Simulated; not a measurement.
Debugging a table of relaxed lattice constants and trends of a series on the rocksalt structure: WC, GeW, SnW, PbW (the DFT code, driven from Python).

`run_series.py`:
```python
"""A chemical series on the rocksalt structure: relaxed cells and their trends."""

import warnings

import dft as az
import matplotlib.pyplot as plt
import numpy as np


def rocksalt(A, B, a):
    return az.Crystal.rocksalt(A, B, a=a)


def solve(name, crystal, relax=True):
    calc = (
        crystal.calculation()
        .basis(420)
        .functional("pbesol")
        .kpoints(spacing=0.16)
        .occupations("gaussian", width=0.05)
        .scf(max_iterations=4)
        .stress()
        .band_table()
    )
    if relax:
        calc = calc.relax(force_tolerance=0.02, max_steps=30, cell=True)
    return calc.run(threads=1)

def bulk_modulus(name, outcome, step=0.01):
    # B = -V dP/dV from the pressures of two uniformly scaled cells, atoms held at their fractions
    pressure = []
    for factor in (1 - step, 1.0, 1 + step):
        cell = az.Crystal(lattice=az.Lattice.of(outcome.lattice.cell_ang * factor ** (1 / 3)))
        for site in outcome.report["lattice"]["sites"]:
            cell = cell.atom(site["symbol"], site["position_frac"])
        pressure.append(np.trace(solve(name, cell, relax=False).report["stress_gpa"]) / 3)
    slope, bend = (pressure[0] - pressure[2]) / (2 * step), abs(pressure[0] + pressure[2] - 2 * pressure[1])
    # a jump of mesh or basis between the cells shows as a kink: no modulus then
    return float(slope) if bend < 12 * step**2 * abs(slope) + 0.15 and abs(pressure[1]) < 1.5 else float("nan")


def volume_per_atom(outcome):
    return abs(np.linalg.det(outcome.lattice.cell_ang)) / len(outcome.lattice.sites)


def main() -> None:
    # the lattice constants below are starting guesses
    warnings.simplefilter("ignore")

    phases = {}
    phases["WC"] = rocksalt("W", "C", 4.39)
    phases["GeW"] = rocksalt("W", "Ge", 5.2)
    phases["SnW"] = rocksalt("W", "Sn", 5.55)
    phases["PbW"] = rocksalt("W", "Pb", 5.68)

    done = {}
    for name, crystal in phases.items():
        done[name] = solve(name, crystal)
        print(f"{name}: {done[name].report['energy_sigma0_ev']:.4f} eV, {len(done[name].lattice.sites)} atoms")

    rows = [(name, (4 * len(o.lattice.sites) * volume_per_atom(o)) ** (1 / 3), volume_per_atom(o), bulk_modulus(name, o)) for name, o in done.items()]
    print("  compound       a (A)  V (A^3/atom)     B (GPa)")
    for row in rows:
        print(f"{str(row[0]):>10}  {row[1]:10.3f}  {row[2]:12.3f}  {row[3]:10.0f}")
    plt.figure(figsize=(4.5, 3))
    plt.bar([row[0] for row in rows], [row[1] for row in rows])
    plt.ylabel("a (A)")
    plt.tight_layout()
    plt.savefig("series.png", dpi=100)


if __name__ == "__main__":
    main()
```

Output of `python run_series.py`:
```text
Traceback (most recent call last):
  File "run_series.py", line 73, in <module>
    main()
    ~~~~^^
  File "run_series.py", line 58, in main
    done[name] = solve(name, crystal)
                 ~~~~~^^^^^^^^^^^^^^^
  File "run_series.py", line 27, in solve
    return calc.run(threads=1)
           ~~~~~~~~^^^^^^^^^^^
  ...
dft.NonConvergedError: did not converge after 4 iterations: dr2 = 1.67e-6 (threshold 1.00e-7), under the density mixer `msr1`, which `scf.mixing.algorithm: auto` chose by the deck's other keys (type `scf.mixing.algorithm: msr1` to keep it); raise `scf.max_iter`, which need not help a stalled SCF, or adjust the mixing (`scf.mixing`) or, under a smearing, its width (`scf.occupations.width`, in either direction: another width is another result); this SCF holds its density and magnetisation to the symmetry operations that it keeps, and cannot end on a state that breaks one of them: if the state sought breaks one, re-run with `crystal.symmetry.detect: false`, without `crystal.symmetry.time_reversal: true`, on a non-collinear deck whose state breaks time reversal, with `crystal.symmetry.time_reversal: false` beside it (there exact exchange or a DFT+U term alone can polarise the run; a magnetic state wants starting moments), where the deck allows it (that run may end on another state, and need not converge either); this run sums exchange and correlation on more points than the dense box has (`basis.xc_grid`), where a deck that converges on the dense box may not converge: try another [...]
```
(Library frames cut from the traceback.)

Find the fault and give the corrected script.

The fault: the SCF is allowed too few iterations. The correction:

```diff
--- before
+++ after
@@ -20,3 +20,2 @@
         .occupations("gaussian", width=0.05)
-        .scf(max_iterations=4)
         .stress()
```

The mended script runs so:

```console
$ python run_series.py
WC: -10502.8252 eV, 2 atoms
GeW: -14508.3919 eV, 2 atoms
SnW: -16203.5158 eV, 2 atoms
PbW: -22007.6631 eV, 2 atoms
  compound       a (A)  V (A^3/atom)     B (GPa)
        WC       4.345        10.256         390
       GeW       5.098        16.557         188
       SnW       5.473        20.495         144
       PbW       5.593        21.869         129
```

Reading the output:
- Absolute energies stand on the zero of these potentials, so only differences at equal settings mean something.
- The bulk modulus is taken at fixed shape and positions, an upper value where these are free.
- Pressure is positive in compression.
- Spin-orbit coupling, which matters for elements this heavy, is left out.
- The cells are built on a prototype by substitution; a member may or may not take this structure in nature.
- Finished in 100 s on 1 thread of Arm Neoverse V2 (shared host), peak memory 0.55 GiB.
